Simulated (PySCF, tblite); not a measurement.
**C₁₀H₈F₄NNb, a small molecule taken as a stand-in for a surface group (graphene edge): infrared bands, NMR shifts and electronic excitations**

Aim: the infrared bands, NMR shifts and electronic excitations of `[F][Nb]([F])([F])([F])[NH]c1cccc2ccccc12`.

Computed with tblite 0.8.0 and PySCF 2.14.0; each step states its level. No surroundings beyond the atoms listed, unless a continuum is named. Atoms count from 0, parts from 1.

## (1) The system as given

24 atoms, charge 0, multiplicity 1; geometry: distance geometry start.

## (2) Relaxing the cluster with GFN2-xTB

What the job is given:

```
{"job": {"kind": "relax", "xc": "GFN2-xTB", "basis": "xTB"}, "charge": 0, "multiplicity": 1}
C     -0.881817    -1.227248    -1.786363
C      0.425496    -0.780446    -1.303511
C      0.879837    -1.374820    -0.031236
C     -0.147087    -1.655811     0.955357
C     -1.465215    -2.133072     0.449206
C     -1.925424    -1.522721    -0.794797
C     -2.486683    -2.377159     1.466698
C     -2.509866    -1.476698     2.606556
C     -1.222997    -1.009603     3.106471
C     -0.193559    -0.770705     2.122676
N      1.085229    -0.341125     2.626334
Nb     1.886418     1.295436     1.767763
F      0.650443     2.276015     2.840523
F      1.073553     1.698773     0.116823
F      3.379456     0.154147     1.356670
F      3.187915     2.586059     2.340960
H     -1.216565    -0.795749    -2.681100
H      0.599075     0.217508    -1.438100
H      1.643311    -2.072087    -0.130923
H     -2.655028    -0.825618    -0.726550
H     -2.677203    -3.366856     1.658530
H     -3.286255    -0.772637     2.616955
H     -0.907220    -1.436266     3.991932
H      1.742516    -1.115650     2.853264
```

Level: GFN2-xTB geometry optimisation, gas phase.

Started as:

```bash
> OMP_NUM_THREADS=1 python cluster_run.py task.json out
```

One launch serves the whole session: the jobs run in the order shown.

What it wrote:

```text
step      E/eV     max force
  0   -1333.85151    6.680
  1   -1335.17573    2.951
  2   -1335.75432    2.110
  3   -1336.87421    2.718
  4   -1337.84516    3.304
  5   -1338.69619    3.499
  6   -1339.71004    3.140
  7   -1340.78150    3.130
  8   -1341.81079    2.321
  9   -1342.61777    2.004
 10   -1342.98277    1.616
 11   -1343.45474    1.643
 12   -1343.72920    1.821
 13   -1343.94606    1.367
 14   -1344.11926    1.019
 15   -1344.23373    0.809
 16   -1344.31401    0.601
 17   -1344.36587    0.612
 18   -1344.42743    0.524
 19   -1344.47175    0.646
 20   -1344.52659    0.538
 21   -1344.57458    0.584
 22   -1344.62350    0.601
 23   -1344.67209    0.573
 24   -1344.72398    0.518
 25   -1344.77765    0.593
 26   -1344.83197    0.494
 27   -1344.88557    0.494
 28   -1344.94037    0.605
 29   -1344.99447    0.559
 30   -1345.04194    0.458
 31   -1345.07332    0.362
 32   -1345.09355    0.345
 33   -1345.10976    0.248
 34   -1345.12788    0.261
 35   -1345.14539    0.352
 36   -1345.16468    0.340
 37   -1345.18541    0.342
 38   -1345.20408    0.344
 39   -1345.21526    0.233
 40   -1345.22068    0.146
 41   -1345.22408    0.137
 42   -1345.22768    0.151
 43   -1345.23164    0.156
 44   -1345.23499    0.119
 45   -1345.23736    0.117
 46   -1345.23944    0.100
 47   -1345.24154    0.125
 48   -1345.24335    0.091
 49   -1345.24469    0.068
 50   -1345.24580    0.066
 51   -1345.24686    0.098
 52   -1345.24787    0.095
 53   -1345.24873    0.066
 54   -1345.24944    0.058
 55   -1345.25007    0.049
 56   -1345.25064    0.047
 57   -1345.25115    0.043
 58   -1345.25160    0.043
 59   -1345.25207    0.050
 60   -1345.25259    0.059
 61   -1345.25316    0.050
 62   -1345.25373    0.054
 63   -1345.25428    0.052
 64   -1345.25482    0.052
 65   -1345.25542    0.065
 66   -1345.25613    0.068
 67   -1345.25690    0.060
 68   -1345.25762    0.061
 69   -1345.25828    0.057
 70   -1345.25899    0.052
 71   -1345.25992    0.074
 72   -1345.26115    0.080
 73   -1345.26260    0.072
 74   -1345.26404    0.077
 75   -1345.26540    0.080
 76   -1345.26687    0.081
 77   -1345.26869    0.090
 78   -1345.27090    0.105
 79   -1345.27320    0.100
 80   -1345.27522    0.093
 81   -1345.27696    0.087
 82   -1345.27876    0.083
 83   -1345.28072    0.114
 84   -1345.28261    0.107
 85   -1345.28374    0.110
 86   -1345.28543    0.083
 87   -1345.28660    0.060
 88   -1345.28825    0.084
 89   -1345.28897    0.083
 90   -1345.29005    0.068
 91   -1345.29084    0.070
 92   -1345.29179    0.067
 93   -1345.29271    0.073
 94   -1345.29360    0.062
 95   -1345.29430    0.057
 96   -1345.29481    0.103
 97   -1345.29559    0.065
 98   -1345.29678    0.064
 99   -1345.29822    0.071
100   -1345.30005    0.085
101   -1345.30188    0.107
102   -1345.30350    0.090
103   -1345.30493    0.075
104   -1345.30632    0.102
105   -1345.30723    0.098
106   -1345.30850    0.073
107   -1345.30945    0.054
108   -1345.31070    0.060
109   -1345.31119    0.065
110   -1345.31189    0.054
111   -1345.31235    0.048
112   -1345.31278    0.041
113   -1345.31317    0.050
114   -1345.31356    0.039
115   -1345.31401    0.047
116   -1345.31452    0.055
117   -1345.31503    0.049
118   -1345.31547    0.046
119   -1345.31585    0.039
120   -1345.31628    0.049
121   -1345.31685    0.063
122   -1345.31753    0.064
123   -1345.31817    0.053
124   -1345.31868    0.050
125   -1345.31918    0.065
126   -1345.31985    0.065
127   -1345.32076    0.066
128   -1345.32169    0.065
129   -1345.32265    0.058
130   -1345.32340    0.048
131   -1345.32402    0.053
132   -1345.32457    0.061
133   -1345.32506    0.048
134   -1345.32542    0.040
135   -1345.32567    0.031
136   -1345.32585    0.031
137   -1345.32598    0.022
138   -1345.32608    0.019
139   -1345.32616    0.017
140   -1345.32624    0.019
141   -1345.32633    0.022
142   -1345.32645    0.027
143   -1345.32659    0.031
144   -1345.32676    0.027
145   -1345.32692    0.026
146   -1345.32706    0.023
147   -1345.32717    0.023
148   -1345.32728    0.023
149   -1345.32740    0.021
150   -1345.32752    0.019
151   -1345.32762    0.021
152   -1345.32771    0.019
153   -1345.32780    0.019
154   -1345.32788    0.017
155   -1345.32794    0.016
156   -1345.32801    0.018
157   -1345.32807    0.019
158   -1345.32813    0.017
159   -1345.32817    0.017
160   -1345.32821    0.016
161   -1345.32825    0.015
162   -1345.32829    0.015
163   -1345.32834    0.015
164   -1345.32838    0.014
165   -1345.32844    0.017
166   -1345.32850    0.022
167   -1345.32857    0.026
168   -1345.32866    0.025
169   -1345.32877    0.024
170   -1345.32888    0.021
171   -1345.32895    0.017
172   -1345.32900    0.019
173   -1345.32904    0.019
174   -1345.32908    0.016
175   -1345.32913    0.016
176   -1345.32916    0.010
177   -1345.32918    0.008
178   -1345.32919    0.011
179   -1345.32921    0.012
180   -1345.32923    0.010
181   -1345.32925    0.011
182   -1345.32928    0.009
183   -1345.32930    0.013
184   -1345.32934    0.016
185   -1345.32938    0.019
186   -1345.32943    0.020
187   -1345.32951    0.019
188   -1345.32964    0.023
189   -1345.32985    0.028
190   -1345.33012    0.038
191   -1345.33045    0.045
192   -1345.33088    0.049
193   -1345.33145    0.065
194   -1345.33214    0.064
195   -1345.33268    0.090
196   -1345.33273    0.097
197   -1345.33369    0.052
198   -1345.33414    0.083
199   -1345.33469    0.075
200   -1345.33536    0.053
201   -1345.33536    0.053
202   -1345.34111    0.053
203   -1345.34249    0.122
204   -1345.34306    0.056
205   -1345.34340    0.009
206   -1345.34344    0.024
207   -1345.34342    0.020
208   -1345.34346    0.002
```

Relaxation path:

| step | energy from step 0 (eV) | largest force (eV/Å) |
| --- | --- | --- |
| 0 | 0.0000 | 6.6798 |
| 8 | -7.9593 | 2.3210 |
| 16 | -10.4625 | 0.6005 |
| 24 | -10.8725 | 0.5179 |
| 32 | -11.2420 | 0.3446 |
| 40 | -11.3692 | 0.1465 |
| 48 | -11.3918 | 0.0914 |
| 56 | -11.3991 | 0.0465 |
| 64 | -11.4033 | 0.0516 |
| 72 | -11.4096 | 0.0799 |
| 80 | -11.4237 | 0.0925 |
| 88 | -11.4367 | 0.0838 |
| 96 | -11.4433 | 0.1034 |
| 104 | -11.4548 | 0.1016 |
| 112 | -11.4613 | 0.0417 |
| 120 | -11.4648 | 0.0485 |
| 128 | -11.4702 | 0.0654 |
| 136 | -11.4743 | 0.0309 |
| 144 | -11.4752 | 0.0271 |
| 152 | -11.4762 | 0.0191 |
| 160 | -11.4767 | 0.0164 |
| 168 | -11.4771 | 0.0253 |
| 176 | -11.4777 | 0.0105 |
| 184 | -11.4778 | 0.0153 |
| 192 | -11.4794 | 0.0493 |
| 200 | -11.4839 | 0.0525 |
| 208 | -11.4920 | 0.0014 |

Close pairs (by a distance rule), those that changed most:

| bond | before (Å) | after (Å) | change (Å) |
| --- | --- | --- | --- |
| Nb11–F12 | 1.908 | 1.788 | -0.120 |
| Nb11–F14 | 1.924 | 1.806 | -0.118 |
| C1–C2 | 1.476 | 1.368 | -0.108 |
| C0–C5 | 1.470 | 1.366 | -0.104 |
| C6–C7 | 1.453 | 1.367 | -0.086 |
| Nb11–F15 | 1.920 | 1.849 | -0.071 |
| C5–H19 | 1.011 | 1.080 | +0.069 |
| C3–C4 | 1.490 | 1.422 | -0.068 |

## (3) Harmonic vibrations: GFN2-xTB

What the job is given:

```
{"job": {"kind": "ir", "xc": "GFN2-xTB", "basis": "xTB"}, "charge": 0, "multiplicity": 1}
C     -1.073047    -0.521455    -2.884612
C      0.256983    -0.157287    -2.621713
C      0.714935    -0.084223    -1.334726
C     -0.142732    -0.365375    -0.247624
C     -1.473875    -0.788380    -0.516105
C     -1.912964    -0.842867    -1.856566
C     -2.321691    -1.145293     0.553092
C     -1.871966    -1.102034     1.843332
C     -0.571297    -0.667413     2.125605
C      0.280147    -0.278473     1.113847
N      1.560274     0.216743     1.427980
Nb     2.343616     1.962990     0.966621
F      0.828508     2.503330     0.185132
F      3.259319     2.093230    -0.649193
F      3.845958     1.361782     1.768710
F      2.024337     3.115822     2.376775
H     -1.419700    -0.561175    -3.906249
H      0.920342     0.059479    -3.445182
H      1.761451     0.162745    -1.146367
H     -2.930585    -1.147525    -2.052421
H     -3.331347    -1.457643     0.332665
H     -2.518556    -1.386597     2.659168
H     -0.232923    -0.610081     3.152180
H      2.004813    -0.360302     2.155650
```

Method: GFN2-xTB harmonic vibrations, gas phase.

What it wrote:

```text
mode    cm-1     km/mol
  1      27.9      0.15
  2      40.3      0.16
  3      50.0      0.29
  4      90.3      0.06
  5     108.9      1.21
  6     130.5      0.06
  7     165.5     11.94
  8     171.3     12.87
  9     186.7     35.95
 10     191.3     38.51
 11     207.3     25.03
 12     229.5     22.60
 13     244.0      7.83
 14     283.7      0.71
 15     363.2     13.42
 16     376.4     58.17
 17     403.0     45.82
 18     421.2    127.56
 19     432.5      0.95
 20     443.6     46.30
 21     453.8     10.70
 22     471.5      2.13
 23     506.3      2.86
 24     527.7     12.96
 25     534.0    103.92
 26     542.9     57.01
 27     591.2     12.26
 28     604.3     10.21
 29     717.0      0.45
 30     747.3      3.93
 31     759.1      1.30
 32     774.3      0.64
 33     808.8     57.06
 34     859.2      1.62
 35     864.9      0.78
 36     882.1      0.07
 37     913.3      0.09
 38     918.5      0.14
 39     928.5      0.01
 40    1049.0     16.12
 41    1080.4      0.95
 42    1114.2      0.88
 43    1164.9     15.57
 44    1168.2      7.61
 45    1174.9      0.98
 46    1189.4      0.77
 47    1221.2      7.57
 48    1226.6      1.09
 49    1243.6     21.73
 50    1334.6      2.24
 51    1357.0     12.65
 52    1381.1      0.29
 53    1413.6      1.88
 54    1437.2      3.40
 55    1499.0      1.30
 56    1551.7      3.49
 57    1587.3      2.49
 58    1604.9      0.11
 59    2943.0     29.27
 60    3057.6     15.16
 61    3080.5      4.44
 62    3087.2      3.44
 63    3090.3     29.38
 64    3098.9     48.62
 65    3100.0     25.56
 66    3173.4      8.72
```

The strongest bands and the atoms that carry them:

| cm⁻¹ | km/mol | atoms |
| --- | --- | --- |
| 376 | 58.2 | F15 18 %, F13 13 % |
| 421 | 127.6 | F15 17 %, H23 17 %, N10 13 %, F13 11 % |
| 534 | 103.9 | F12 37 %, Nb11 19 %, F14 17 % |
| 543 | 57.0 | C6 12 % |
| 809 | 57.1 | H22 23 %, H21 18 %, H20 15 % |
| 3099 | 48.6 | H17 32 %, H16 29 %, H21 20 % |

## (4) NMR shieldings: PBE0/def2-SVP+pcSseg-1

Settings changed since step 3:

```diff
@@ -1,2 +1,2 @@
-{"job": {"kind": "ir", "xc": "GFN2-xTB", "basis": "xTB"}, "charge": 0, "multiplicity": 1}
+{"job": {"kind": "nmr", "xc": "PBE0", "basis": {"default": "pcSseg-1", "Nb": "def2-SVP"}}, "charge": 0, "multiplicity": 1}
 C     -1.073047    -0.521455    -2.884612
```

Method: GIAO PBE0/pcSseg-1 Nb:def2-SVP NMR shielding, scalar relativity only through core potentials, gas phase.

What it wrote:

```text
coarse grid: 106072 points
cycle   1  E = -883.7314586282  dE =  7.736e+00  |g| = 5.577e+00  |ddm| = 7.118e+00
cycle   2  E = -480.2384295163  dE =  4.035e+02  |g| = 2.151e+01  |ddm| = 1.819e+02
cycle   3  E = -816.8026912051  dE = -3.366e+02  |g| = 1.160e+01  |ddm| = 1.782e+02
cycle   4  E = -894.5661345792  dE = -7.776e+01  |g| = 3.015e+00  |ddm| = 3.142e+01
cycle   5  E = -894.5808541149  dE = -1.472e-02  |g| = 3.149e+00  |ddm| = 4.197e+00
cycle   6  E = -896.2576700417  dE = -1.677e+00  |g| = 2.583e-01  |ddm| = 2.117e+00
cycle   7  E = -896.2629186692  dE = -5.249e-03  |g| = 2.196e-01  |ddm| = 4.593e-01
cycle   8  E = -896.2738906795  dE = -1.097e-02  |g| = 4.825e-02  |ddm| = 2.326e-01
cycle   9  E = -896.2742685130  dE = -3.778e-04  |g| = 2.882e-02  |ddm| = 5.872e-02
cycle  10  E = -896.2744173530  dE = -1.488e-04  |g| = 1.940e-02  |ddm| = 5.611e-02
cycle  11  E = -896.2744914604  dE = -7.411e-05  |g| = 7.597e-03  |ddm| = 2.483e-02
cycle  12  E = -896.2745040913  dE = -1.263e-05  |g| = 2.341e-03  |ddm| = 9.079e-03
cycle  13  E = -896.2745052912  dE = -1.200e-06  |g| = 7.235e-04  |ddm| = 2.485e-03
final grid: 226872 points
cycle  14  E = -896.2744261977  dE = -3.478e-07  |g| = 1.381e-03  |ddm| = 6.081e-03
cycle  15  E = -896.2744250275  dE =  1.170e-06  |g| = 2.753e-03  |ddm| = 3.336e-03
cycle  16  E = -896.2744265715  dE = -1.544e-06  |g| = 2.003e-04  |ddm| = 2.342e-03
cycle  17  E = -896.2744265804  dE = -8.939e-09  |g| = 6.087e-05  |ddm| = 2.355e-04
cycle  18  E = -896.2744265812  dE = -8.104e-10  |g| = 2.021e-05  |ddm| = 6.931e-05
converged SCF energy = -896.2744265812

GIAO shielding tensors (ppm)
atom      isotropic    diamagn.    paramagn.     s11        s22        s33       span
  0 C       54.222     254.739    -200.517    -55.207     40.519    177.354    232.561
  1 C       54.441     252.455    -198.014    -53.977     39.519    177.781    231.758
  2 C       56.020     253.201    -197.181    -47.698     39.210    176.548    224.246
  3 C       53.853     254.197    -200.344    -18.892     -5.728    186.180    205.072
  4 C       48.077     253.528    -205.450    -23.666    -23.298    191.197    214.864
  5 C       52.521     248.429    -195.908    -49.050     43.825    162.789    211.839
  6 C       54.633     249.713    -195.080    -44.161     45.690    162.371    206.533
  7 C       56.709     255.444    -198.735    -51.805     45.671    176.262    228.067
  8 C       66.516     252.392    -185.876    -14.992     53.341    161.200    176.192
  9 C       31.972     252.245    -220.273    -58.942     23.367    131.491    190.433
 10 N       25.958     328.493    -302.535   -217.757    115.489    180.142    397.899
 11 Nb         nan         nan         nan        nan        nan        nan        nan
 12 F      -52.194     476.160    -528.355   -333.270   -138.286    314.972    648.242
 13 F       24.866     474.687    -449.821   -131.747    -66.476    272.821    404.568
 14 F      -14.700     474.219    -488.920   -261.900   -114.700    332.499    594.398
 15 F       24.629     473.938    -449.309   -129.867    -88.177    291.930    421.797
 16 H       23.762      28.807      -5.045     19.584     24.876     26.825      7.241
 17 H       23.638      30.335      -6.697     19.205     24.358     27.352      8.147
 18 H       22.627      33.217     -10.590     17.348     23.531     27.002      9.654
 19 H       23.504      31.146      -7.642     18.578     24.133     27.800      9.222
 20 H       23.702      31.731      -8.028     18.819     24.561     27.728      8.909
 21 H       23.915      29.246      -5.330     19.560     25.347     26.840      7.280
 22 H       24.448      31.688      -7.240     19.564     25.023     28.757      9.193
 23 H       22.180      31.827      -9.647     19.036     20.514     26.989      7.953
```

Run time: 2.5 min. Hardware: 1 thread of AMD EPYC 9R45, shared host; peak memory 1.8 GiB.

Shifts follow as δ = σ(reference) − σ, with reference shieldings (ppm) from runs at the same level and on the same kind of geometry: 1H TMS 31.72, 13C TMS 186.9, 19F CFCl3 170.9, 15N NH3 267.7. The references are single molecules in the gas phase, so shifts against H2O, NH3, PH3, H3PO4 or CFCl3 are not on the usual liquid scales and can be off by tens of ppm.

| atoms | environment | σ (ppm) | δ (ppm) |
| --- | --- | --- | --- |
| C9 | carbon bonded to 2 C, N | 32.0 | 155.0 |
| C4 | carbon bonded to 3 C | 48.1 | 138.8 |
| C5 | carbon bonded to 2 C, H | 52.5 | 134.4 |
| C3 | carbon bonded to 3 C | 53.9 | 133.1 |
| C0 | carbon bonded to 2 C, H | 54.2 | 132.7 |
| C1 | carbon bonded to 2 C, H | 54.4 | 132.5 |
| C6 | carbon bonded to 2 C, H | 54.6 | 132.3 |
| C2 | carbon bonded to 2 C, H | 56.0 | 130.9 |
| C7 | carbon bonded to 2 C, H | 56.7 | 130.2 |
| C8 | carbon bonded to 2 C, H | 66.5 | 120.4 |
| H23 | hydrogen on a nitrogen bonded to C, Nb | 22.18 | 9.54 |
| H18 | hydrogen on a carbon bonded to 2 C | 22.63 | 9.09 |
| H19 | hydrogen on a carbon bonded to 2 C | 23.50 | 8.21 |
| H17 | hydrogen on a carbon bonded to 2 C | 23.64 | 8.08 |
| H20 | hydrogen on a carbon bonded to 2 C | 23.70 | 8.01 |
| H16 | hydrogen on a carbon bonded to 2 C | 23.76 | 7.96 |
| H21 | hydrogen on a carbon bonded to 2 C | 23.92 | 7.80 |
| H22 | hydrogen on a carbon bonded to 2 C | 24.45 | 7.27 |
| N10 | nitrogen bonded to C, Nb, H | 26.0 | 241.8 |
| F12 | fluorine bonded to Nb | -52.2 | 223.1 |
| F14 | fluorine bonded to Nb | -14.7 | 185.6 |
| F15 | fluorine bonded to Nb | 24.6 | 146.3 |
| F13 | fluorine bonded to Nb | 24.9 | 146.1 |

Atoms past Kr carry core potentials, so their printed shieldings have no meaning and are left out of the table.

The run also stored atomic charges by several schemes (e):

| atoms | Mulliken | ESP fit |
| --- | --- | --- |
| C0 | -0.05 | -0.10 |
| C1 | -0.05 | -0.16 |
| C2 | -0.07 | -0.22 |
| C3 | -0.05 | 0.02 |
| C4 | -0.18 | 0.27 |
| C5 | -0.03 | -0.29 |
| C6 | -0.03 | -0.39 |
| C7 | -0.04 | -0.08 |
| C8 | -0.05 | -0.34 |
| C9 | 0.24 | 0.37 |
| N10 | -0.76 | -0.97 |
| Nb11 | 1.78 | 1.85 |
| F12 | -0.37 | -0.36 |
| F13 | -0.42 | -0.41 |
| F14 | -0.39 | -0.41 |
| F15 | -0.41 | -0.40 |

Mayer bond orders: C0–C1 1.31, C1–C2 1.59, C2–C3 1.29, C3–C4 1.27, C4–C5 1.27, C4–C6 1.29, C6–C7 1.54, C7–C8 1.33, C8–C9 1.53, C9–N10 0.84, N10–Nb11 1.10, Nb11–F12 1.01, Nb11–F13 0.92, Nb11–F14 0.97, Nb11–F15 0.95, C5–C0 1.55, C9–C3 1.20.

With diffuse functions Mulliken charges and Mayer bond orders lose their meaning; the other schemes are steadier.

Ring of atoms C0, C1, C2, C3, C4, C5: NICS(0) -8.8, NICS(1) -11.7, NICS(1)zz -29.2 ppm (means of both faces).

Ring of atoms C3, C4, C6, C7, C8, C9: NICS(0) -9.2, NICS(1) -11.3, NICS(1)zz -27.6 ppm (means of both faces).

(Continued in part 2 of 2.)
